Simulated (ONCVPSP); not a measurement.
**Pseudopotential generation for W: ONCV, LDA (Perdew-Wang 92)**

Aim: build the potential from the settings below, then test how well it stands in for the atom: other configurations, scattering, ghost states and the plane-wave cutoff that it needs.

Method: ONCVPSP 4.0.1.1 (patched build), LDA (Perdew-Wang 92), scalar-relativistic.

### Step 1. The atom and the settings

The settings as typed:

| Item | Value |
| --- | --- |
| element | tungsten (W, Z = 74) |
| type | optimised norm-conserving Vanderbilt (ONCV) |
| frozen core | [Kr] 4d10 4f14 |
| valence charge | 14 |
| reference configuration | 5s2 5p6 5d4 6s2 |
| partial waves | 5s+6s: rc 2.05 bohr, ncon 4, nbas 8, qcut 4.4 1/bohr, 2 projectors; 5p: rc 1.25 bohr, ncon 5, nbas 8, qcut 5.7 1/bohr, 2 projectors, debl 3 Ha; 5d: rc 2.90 bohr, ncon 4, nbas 8, qcut 5.9 1/bohr, 2 projectors, debl 1.5 Ha |
| local potential | polynomial inside 1.10 bohr (lpopt 5, dvloc0 6 Ha) |
| core correction | Teter function fitted to the true core (icmod 2), fcfact 0.35 |

An earlier all-electron run gives the scale for the radii.

All-electron outer shells of the reference configuration (LDA (PZ), scalar-relativistic, ld1.x):

| shell | level (eV) | outermost node (bohr) | outermost maximum (bohr) |
| --- | --- | --- | --- |
| 5s | -79.30 | 0.53 | 0.96 |
| 5p | -43.38 | 0.57 | 1.09 |
| 4f | -33.46 | – | 0.43 |
| 6s | -5.91 | 1.28 | 2.64 |
| 5d | -4.68 | 0.63 | 1.50 |
| 6p | -1.47 | 1.54 | 3.75 |

### Step 2. Generation

The input, W.dat:

```
# ATOM AND REFERENCE CONFIGURATION
# atsym  z   nc   nv     iexc    psfile
  W 74.00   10    4  -001012      upf
#
#   n    l    f
    1    0    2.00
    2    0    2.00
    2    1    6.00
    3    0    2.00
    3    1    6.00
    3    2   10.00
    4    0    2.00
    4    1    6.00
    4    2   10.00
    4    3   14.00
    5    0    2.00
    5    1    6.00
    5    2    4.00
    6    0    2.00
#
# PSEUDOPOTENTIAL AND OPTIMIZATION
# lmax
    2
#
#   l,   rc,      ep,       ncon, nbas, qcut
    0    2.05    0.00    4    8    4.40
    1    1.25    0.00    5    8    5.70
    2    2.90    0.00    4    8    5.90
#
# LOCAL POTENTIAL
# lloc, lpopt,  rc(5),   dvloc0
    4    5    1.10    6.00
#
# VANDERBILT-KLEINMAN-BYLANDER PROJECTORs
# l, nproj, debl
    0    2    1.60
    1    2    3.00
    2    2    1.50
#
# MODEL CORE CHARGE
# icmod, fcfact, rcfact
    2    0.35    1.10
#
# LOG DERIVATIVE ANALYSIS
# epsh1, epsh2, depsh
   -4.00    5.00    0.02
#
# OUTPUT GRID
# rlmax, drl
    6.00    0.01
#
# TEST CONFIGURATIONS
# ncnf
    4
# nvcnf
#   n    l    f
    4
    5    0    2.00
    5    1    6.00
    5    2    4.00
    6    0    1.00
#
    4
    5    0    2.00
    5    1    6.00
    5    2    4.00
    6    0    0.00
#
    4
    5    0    2.00
    5    1    6.00
    5    2    3.00
    6    0    0.00
#
    5
    5    0    2.00
    5    1    6.00
    5    2    4.00
    6    0    0.00
    6    1    2.00
#
```

Run with:

```bash
$ oncvpsp.x < W.dat > W.out
```

Output in W.out (without the consistency checks and plot data):

```text
ONCVPSP  (Optimized Norm-Conservinng Vanderbilt PSeudopotential)
scalar-relativistic version 4.0.1.1, modified

#   n    l    f        energy (Ha)
    1    0    2.00    -2.5518624E+03
    2    0    2.00    -4.4048929E+02
    2    1    6.00    -3.8536175E+02
    3    0    2.00    -1.0142897E+02
    3    1    6.00    -8.5106989E+01
    3    2   10.00    -6.6304966E+01
    4    0    2.00    -2.0899572E+01
    4    1    6.00    -1.5543542E+01
    4    2   10.00    -8.7556669E+00
    4    3   14.00    -1.2296833E+00
    5    0    2.00    -2.9141510E+00
    5    1    6.00    -1.5944019E+00
    5    2    4.00    -1.7195933E-01
    6    0    2.00    -2.1693672E-01

Reference configufation results
  iterations    28
  all-electron total energy (Ha)   -1.61330958D+04

Begin loop to  construct optimized pseudo wave functions
and semi-local pseudopoentials for all angular momenta

Calculating optimized projector #   1

 for l=   0

    Fraction of norm inside rc  0.988336
    Optimizing pswf for qcut=   4.39 a_B^-1,  ecut=   9.64 Ha
    Residual kinetic energy error=  2.14D-05 Ha

    Energy error per electron        Cutoff
         Ha          eV             Ha
         0.01000     0.27211        5.07
         0.00100     0.02721        6.66
         0.00010     0.00272        8.00
         0.00001     0.00027       26.98

Calculating optimized projector #   2

 for l=   0

    Fraction of norm inside rc  0.140865
    Optimizing pswf for qcut=   4.39 a_B^-1,  ecut=   9.64 Ha
    Residual kinetic energy error=  3.24D-04 Ha

    Energy error per electron        Cutoff
         Ha          eV             Ha
         0.01000     0.27211        4.08
         0.00100     0.02721        5.76
         0.00010     0.00272       22.70
         0.00001     0.00027       53.56

   Wellstate for l =  1  n =  7
     eigenvalue =   1.4056
     asymptotic potential =   1.9056
     half-point radius =  3.8956

Calculating optimized projector #   1

 for l=   1

    Fraction of norm inside rc  0.549679
    Optimizing pswf for qcut=   5.71 a_B^-1,  ecut=  16.30 Ha
    Residual kinetic energy error=  3.94D-02 Ha

    Energy error per electron        Cutoff
         Ha          eV             Ha
         0.01000     0.27211       41.19
         0.00100     0.02721      103.22
         0.00010     0.00272      123.19
         0.00001     0.00027      136.72

Calculating optimized projector #   2

 for l=   1

    Fraction of norm inside rc  0.052100
    Optimizing pswf for qcut=   5.71 a_B^-1,  ecut=  16.30 Ha
    Residual kinetic energy error=  1.07D-02 Ha

    Energy error per electron        Cutoff
         Ha          eV             Ha
         0.01000     0.27211       16.62
         0.00100     0.02721       51.18
         0.00010     0.00272      147.79
         0.00001     0.00027      171.62

   Wellstate for l =  2  n =  7
     eigenvalue =   1.3280
     asymptotic potential =   1.8280
     half-point radius =  4.9856

Calculating optimized projector #   1

 for l=   2

    Fraction of norm inside rc  0.836284
    Optimizing pswf for qcut=   5.90 a_B^-1,  ecut=  17.43 Ha
    Residual kinetic energy error=  3.02D-08 Ha

    Energy error per electron        Cutoff
         Ha          eV             Ha
         0.01000     0.27211        8.51
         0.00100     0.02721       10.90
         0.00010     0.00272       12.88
         0.00001     0.00027       14.42

Calculating optimized projector #   2

 for l=   2

    Fraction of norm inside rc  0.286928
    Optimizing pswf for qcut=   5.90 a_B^-1,  ecut=  17.43 Ha
    Residual kinetic energy error=  7.51D-07 Ha

    Energy error per electron        Cutoff
         Ha          eV             Ha
         0.01000     0.27211        9.43
         0.00100     0.02721       12.00
         0.00010     0.00272       14.04
         0.00001     0.00027       15.88

Construct Vanderbilt / Kleinmman-Bylander projectors

B matrix Hermiticity error, ll=   0
   1   2    3.6212E-04

  Orthonormal projector coefficients  7.4764E+00  1.3719E+00

B matrix Hermiticity error, ll=   1
   1   2   -4.1429E-04

  Orthonormal projector coefficients  1.9290E+01  5.3965E+00

B matrix Hermiticity error, ll=   2
   1   2   -1.1280E-04

  Orthonormal projector coefficients  3.4368E+00 -5.1709E-01

Model core correction analysis
  based on d2Exc/dn_idn_j

d2excae - all-electron derivatives

   -2.560138D-02   -2.272557D-02   -1.045597D-02   -1.923701D-03
   -2.272557D-02   -2.279971D-02   -1.361850D-02   -3.194015D-03
   -1.045600D-02   -1.361849D-02   -1.656103D-02   -1.242846D-02
   -1.923691D-03   -3.193904D-03   -1.242676D-02   -2.159766D-02

d2excps - pseudofunction derivatives with no core correction

   -5.885197D-02   -3.296105D-02   -1.155835D-02   -4.806176D-03
   -3.296300D-02   -3.300744D-02   -1.649095D-02   -3.763115D-03
   -1.155870D-02   -1.649114D-02   -1.859917D-02   -1.277376D-02
   -4.807531D-03   -3.763038D-03   -1.277208D-02   -2.191359D-02

rms 2nd derivative error    9.552712E-03

amplitude prefactor, scale prefactor
    5.5684    1.3061

d2excps - pseudofunction derivatives with core correction

   -2.928345D-02   -2.203950D-02   -9.246619D-03   -2.451061D-03
   -2.203939D-02   -2.531561D-02   -1.436989D-02   -3.151787D-03
   -9.246558D-03   -1.436986D-02   -1.785195D-02   -1.266640D-02
   -2.451060D-03   -3.151674D-03   -1.266473D-02   -2.170326D-02

rms 2nd derivative error    1.304655E-03

Pseudoatom total energy  -68.744633

Diagnostic tests using Vanderbilt-Kleinman-Bylander pseudopotentials
  1 or more projectors used as specified by nproj input data

   l    rcore       rmatch      e in        delta e   norm test  slope test

   0   2.0609886   2.1235647  -2.9141510   0.0000018   1.0002124   1.0001902
   0   2.0609886   2.1235647  -0.2169367   0.0000010   1.0000281   1.0000219

   1   1.2544206   1.2925075  -1.5944019  -0.0000206   1.0001632   1.0002071
   1   1.2544206   1.2925075   1.4055981   0.0000117   1.0005458   1.0005458

   2   2.9158049   3.0043351  -0.1719593  -0.0000005   1.0000532   1.0000564
   2   2.9158049   3.0043351   1.3280407   0.0000096   1.0000781   1.0000781

 Testing for bound ghosts
   n   l    E NL Schr. Eq   E Basis Diag.   E Cutoff

   1   0       -2.914149       -2.914109     62.59
   2   0       -0.216936       -0.203170     62.59

   2   1       -1.594423       -1.593342    191.86

   3   2       -0.171960       -0.171793     40.60

 Testing for highly-localized positive-energy ghosts
       l    <radius>/rc     E Basis Diag.   E Cutoff

       0        0.850712        3.217444     62.59  WARNING - GHOST(+)

Test configuration 0

   n   l     f        eae           eps        diff
   1   0  2.0000-2551.86243203
   2   0  2.0000 -440.48929288
   2   1  6.0000 -385.36174998
   3   0  2.0000 -101.42896722
   3   1  6.0000  -85.10698897
   3   2 10.0000  -66.30496575
   4   0  2.0000  -20.89957174
   4   1  6.0000  -15.54354244
   4   2 10.0000   -8.75566686
   4   3 14.0000   -1.22968332
   5   0  2.0000   -2.91415101   -2.91414921    1.80D-06
   5   1  6.0000   -1.59440194   -1.59442252   -2.06D-05
   5   2  4.0000   -0.17195933   -0.17195983   -5.01D-07
   6   0  2.0000   -0.21693672   -0.21693573    9.89D-07

    Total energies and differences
      AE_ref= -1.61330958D+04  AE_tst= -1.61330958D+04  dif=  0.00D+00
      PS_ref= -6.87446329D+01  PS_tst= -6.87446329D+01  dif=  1.85D-13
      PSP excitation error= -1.85D-13

Test configuration 1

   n   l     f        eae           eps        diff
   1   0  2.0000-2552.14244452
   2   0  2.0000 -440.76739100
   2   1  6.0000 -385.63991795
   3   0  2.0000 -101.70726924
   3   1  6.0000  -85.38529202
   3   2 10.0000  -66.58312830
   4   0  2.0000  -21.17796169
   4   1  6.0000  -15.82191042
   4   2 10.0000   -9.03394633
   4   3 14.0000   -1.50789877
   5   0  2.0000   -3.19235190   -3.19596494   -3.61D-03
   5   1  6.0000   -1.87300341   -1.87397607   -9.73D-04
   5   2  4.0000   -0.44082075   -0.44093647   -1.16D-04
   6   0  1.0000   -0.45856944   -0.45874151   -1.72D-04

    Total energies and differences
      AE_ref= -1.61330958D+04  AE_tst= -1.61327604D+04  dif=  3.35D-01
      PS_ref= -6.87446329D+01  PS_tst= -6.84091079D+01  dif=  3.36D-01
      PSP excitation error= -1.76D-04

Test configuration 2

   n   l     f        eae           eps        diff
   1   0  2.0000-2552.46365723
   2   0  2.0000 -441.08599442
   2   1  6.0000 -385.95862691
   3   0  2.0000 -102.02578329
   3   1  6.0000  -85.70380993
   3   2 10.0000  -66.90150957
   4   0  2.0000  -21.49653297
   4   1  6.0000  -16.14046013
   4   2 10.0000   -9.35238171
   4   3 14.0000   -1.82609655
   5   0  2.0000   -3.50978930   -3.51920765   -9.42D-03
   5   1  6.0000   -2.18986553   -2.19261975   -2.75D-03
   5   2  4.0000   -0.74222097   -0.74266564   -4.45D-04

    Total energies and differences
      AE_ref= -1.61330958D+04  AE_tst= -1.61321718D+04  dif=  9.24D-01
      PS_ref= -6.87446329D+01  PS_tst= -6.78198378D+01  dif=  9.25D-01
      PSP excitation error= -7.79D-04

Test configuration 3

   n   l     f        eae           eps        diff
   1   0  2.0000-2552.94277433
   2   0  2.0000 -441.56686801
   2   1  6.0000 -386.43950989
   3   0  2.0000 -102.50362419
   3   1  6.0000  -86.18166909
   3   2 10.0000  -67.37992227
   4   0  2.0000  -21.97398037
   4   1  6.0000  -16.61801581
   4   2 10.0000   -9.83008685
   4   3 14.0000   -2.30264271
   5   0  2.0000   -3.98028780   -3.98974372   -9.46D-03
   5   1  6.0000   -2.65040566   -2.65293658   -2.53D-03
   5   2  3.0000   -1.15529918   -1.15398488    1.31D-03

    Total energies and differences
      AE_ref= -1.61330958D+04  AE_tst= -1.61312271D+04  dif=  1.87D+00
      PS_ref= -6.87446329D+01  PS_tst= -6.68753216D+01  dif=  1.87D+00
      PSP excitation error= -6.51D-04

Test configuration 4

   n   l     f        eae           eps        diff
   1   0  2.0000-2551.97613832
   2   0  2.0000 -440.60124856
   2   1  6.0000 -385.47365928
   3   0  2.0000 -101.54139552
   3   1  6.0000  -85.21939896
   3   2 10.0000  -66.41723469
   4   0  2.0000  -21.01225183
   4   1  6.0000  -15.65619841
   4   2 10.0000   -8.86822602
   4   3 14.0000   -1.34214164
   5   0  2.0000   -3.02648963   -3.03356022   -7.07D-03
   5   1  6.0000   -1.70640487   -1.70815048   -1.75D-03
   5   2  4.0000   -0.27047560   -0.27047804   -2.44D-06
   6   1  2.0000   -0.10513068   -0.10514412   -1.34D-05

    Total energies and differences
      AE_ref= -1.61330958D+04  AE_tst= -1.61327491D+04  dif=  3.47D-01
      PS_ref= -6.87446329D+01  PS_tst= -6.83974406D+01  dif=  3.47D-01
      PSP excitation error= -4.98D-04
```

It took 7 s on 1 thread of Neoverse-N1, shared host.

Partial waves on a coarse radial grid (AE all-electron, PS pseudo):

| r (bohr) | 5s AE | 5s PS | 5d AE | 5d PS |
| --- | --- | --- | --- | --- |
| 0.145 | 0.4266 | 0.2698 | 0.1861 | 0.0032 |
| 0.290 | -0.4487 | 0.5168 | -0.2245 | 0.0243 |
| 0.435 | -0.4637 | 0.7220 | -0.3074 | 0.0761 |
| 0.580 | 0.2518 | 0.8718 | -0.0984 | 0.1620 |
| 0.725 | 0.8422 | 0.9591 | 0.1710 | 0.2762 |
| 0.870 | 1.1146 | 0.9840 | 0.3993 | 0.4048 |
| 1.015 | 1.1425 | 0.9528 | 0.5622 | 0.5304 |
| 1.160 | 1.0357 | 0.8776 | 0.6648 | 0.6369 |
| 1.305 | 0.8745 | 0.7731 | 0.7200 | 0.7132 |
| 1.450 | 0.7058 | 0.6541 | 0.7408 | 0.7550 |
| 1.595 | 0.5525 | 0.5326 | 0.7378 | 0.7643 |
| 1.740 | 0.4233 | 0.4184 | 0.7190 | 0.7481 |
| 1.885 | 0.3193 | 0.3188 | 0.6904 | 0.7149 |
| 2.030 | 0.2381 | 0.2380 | 0.6560 | 0.6729 |
| 2.175 | 0.1759 | 0.1759 | 0.6186 | 0.6282 |
| 2.320 | 0.1291 | 0.1291 | 0.5800 | 0.5844 |
| 2.465 | 0.0942 | 0.0942 | 0.5416 | 0.5431 |
| 2.610 | 0.0685 | 0.0684 | 0.5041 | 0.5044 |
| 2.755 | 0.0496 | 0.0496 | 0.4680 | 0.4680 |
| 2.900 | 0.0358 | 0.0358 | 0.4337 | 0.4337 |
| 3.045 | 0.0258 | 0.0257 | 0.4012 | 0.4012 |
| 3.190 | 0.0185 | 0.0185 | 0.3707 | 0.3707 |
| 3.335 | 0.0133 | 0.0133 | 0.3422 | 0.3422 |
| 3.480 | 0.0095 | 0.0095 | 0.3155 | 0.3155 |
| 3.625 | 0.0068 | 0.0068 | 0.2907 | 0.2907 |
| 3.770 | 0.0049 | 0.0048 | 0.2677 | 0.2677 |

Densities times 4π (e/bohr³); a dash where the program caps the true core:

| r (bohr) | pseudo valence | true core | model core |
| --- | --- | --- | --- |
| 0.145 | 7.866 | – | 51.97 |
| 0.435 | 8.542 | – | 36.69 |
| 0.725 | 9.378 | 51.59 | 17.84 |
| 1.015 | 9.022 | 6.407 | 5.605 |
| 1.305 | 5.127 | 1.106 | 0.9857 |
| 1.595 | 2.448 | 0.2378 | 0.06257 |
| 1.885 | 1.184 | 0.05778 | 4.805e-05 |
| 2.175 | 0.6288 | 0.01518 | 0.0008448 |
| 2.465 | 0.3722 | 0.004223 | 2.752e-06 |
| 2.755 | 0.2364 | 0.001229 | 5.043e-05 |
| 3.045 | 0.1546 | 0.0003707 | 1.853e-06 |
| 3.335 | 0.1021 | 0.0001152 | 5.291e-06 |
| 3.625 | 0.06744 | 3.668e-05 | 6.822e-07 |

### Step 3. The configuration tests of the same run

Energies count from the reference configuration 5s2 5p6 5d4 6s2; the error is all-electron less pseudo.

```csv
valence configuration,charge,ΔE all-electron (eV),error AE − PS (meV)
5s2 5p6 5d4 6s1,+1,9.125,-4.8
5s2 5p6 5d4 6s0,+2,25.144,-21
5s2 5p6 5d3 6s0,+3,50.849,-18
5s2 5p6 5d4 6s0 6p2,0,9.434,-14
```

### Step 4. Logarithmic derivatives

Taken from the files of the generation run. The phase is arctan(r·R′/R) of the radial function R, unwrapped, with energies in Ha. A pole is an energy at which the radial function vanishes at the test radius. The pseudo phase is shifted by a multiple of π to meet the all-electron one at the reference energy. Levels narrower than the energy grid can be missing from the poles. The last column is the largest difference on the grid between −0.5 and +0.5 Ha.

| channel | radius (bohr) | reference (Ha) | poles AE | poles PS | window around the reference with phases within 0.05 rad (Ha) | largest difference near zero (rad) |
| --- | --- | --- | --- | --- | --- | --- |
| s | 2.09 | -0.22 | -2.82, 3.06 | -2.82, 2.48, 4.24 | below 2.5 | 0.002 |
| p | 1.27 | -1.59 | 2.41 | 2.41 | the whole range | 0.000 |
| d | 2.95 | -0.17 | 0.01, 2.42 | 0.01, 2.44 | below 3.6 | 0.001 |

Phases (rad) along the scan:

| E (Ha) | s AE | s PS | d AE | d PS |
| --- | --- | --- | --- | --- |
| -3.98 | 1.296 | 1.296 | 1.433 | 1.433 |
| -3.50 | 1.210 | 1.210 | 1.423 | 1.423 |
| -3.02 | -0.594 | -0.595 | 1.409 | 1.409 |
| -2.54 | -1.736 | -1.736 | 1.392 | 1.392 |
| -2.06 | -1.842 | -1.842 | 1.367 | 1.367 |
| -1.58 | -1.935 | -1.936 | 1.328 | 1.328 |
| -1.10 | -2.075 | -2.075 | 1.256 | 1.256 |
| -0.62 | -2.360 | -2.360 | 1.025 | 1.026 |
| -0.14 | -3.063 | -3.063 | -1.303 | -1.303 |
| 0.34 | -3.933 | -3.935 | -1.865 | -1.865 |
| 0.82 | -4.318 | -4.324 | -2.974 | -2.972 |
| 1.30 | -4.487 | -4.495 | -4.361 | -4.361 |
| 1.78 | -4.579 | -4.595 | -4.590 | -4.590 |
| 2.26 | -4.641 | -4.672 | -4.687 | -4.686 |
| 2.74 | -4.686 | -4.784 | -4.759 | -4.755 |
| 3.22 | -4.725 | -7.468 | -4.848 | -4.836 |
| 3.70 | -4.761 | -7.789 | -5.072 | -5.004 |
| 4.18 | -4.800 | -7.849 | -6.894 | -6.148 |
| 4.66 | -4.847 | -7.888 | -7.620 | -7.525 |

### Step 5. Convergence and ghost test

Read off the output, the cutoffs (Ha) at which the residual kinetic energy of the hardest occupied pseudo-wave falls to 1 and 0.1 mHa per electron: 103 Ha and 123 Ha.

The program's own ghost test: no bound ghost flagged; GHOST(+) flagged for s at 87.6 eV.

Cutoff (Ha) at which the first wave of each channel reaches a given error (Ha per electron):

| error | s | p | d |
| --- | --- | --- | --- |
| 1.0e-02 | 5.1 | 41.2 | 8.5 |
| 3.2e-03 | 6.0 | 86.4 | 9.8 |
| 1.0e-03 | 6.7 | 103.2 | 10.9 |
| 3.2e-04 | 7.3 | 114.5 | 12.0 |
| 1.0e-04 | 8.0 | 123.2 | 12.9 |
| 3.2e-05 | 9.5 | 130.4 | 13.6 |
| 1.0e-05 | 27.0 | 136.7 | 14.4 |

### Step 6. What came out

| quantity | value |
| --- | --- |
| cutoffs for 1 and 0.1 mHa per electron, occupied waves | 103 Ha and 123 Ha |
| bound ghosts | none found |
| GHOST(+) flags | s at 88 eV |
| largest test error (AE − PS) | -21 meV, for 5s2 5p6 5d4 6s0 |
| largest phase difference near zero energy, channels read | 0.002 rad |
| rms error of d²Exc/dn², without and with the model core | 9.55 and 1.30 mHa |

What this shows: By total energies transferability is good: the largest error is 21 meV on 25.1 eV, for 5s2 5p6 5d4 6s0. The potential is very hard: the looser tolerance needs 103 Ha. At the looser tolerance the 5p wave is the slowest; 5d needs 11 Ha. No bound ghost shows below the valence levels. Near zero energy the phases of the channels with partial waves agree within 0.002 rad. The program also flags highly localised states, GHOST(+) (s). All of this concerns the isolated atom, not yet a solid.
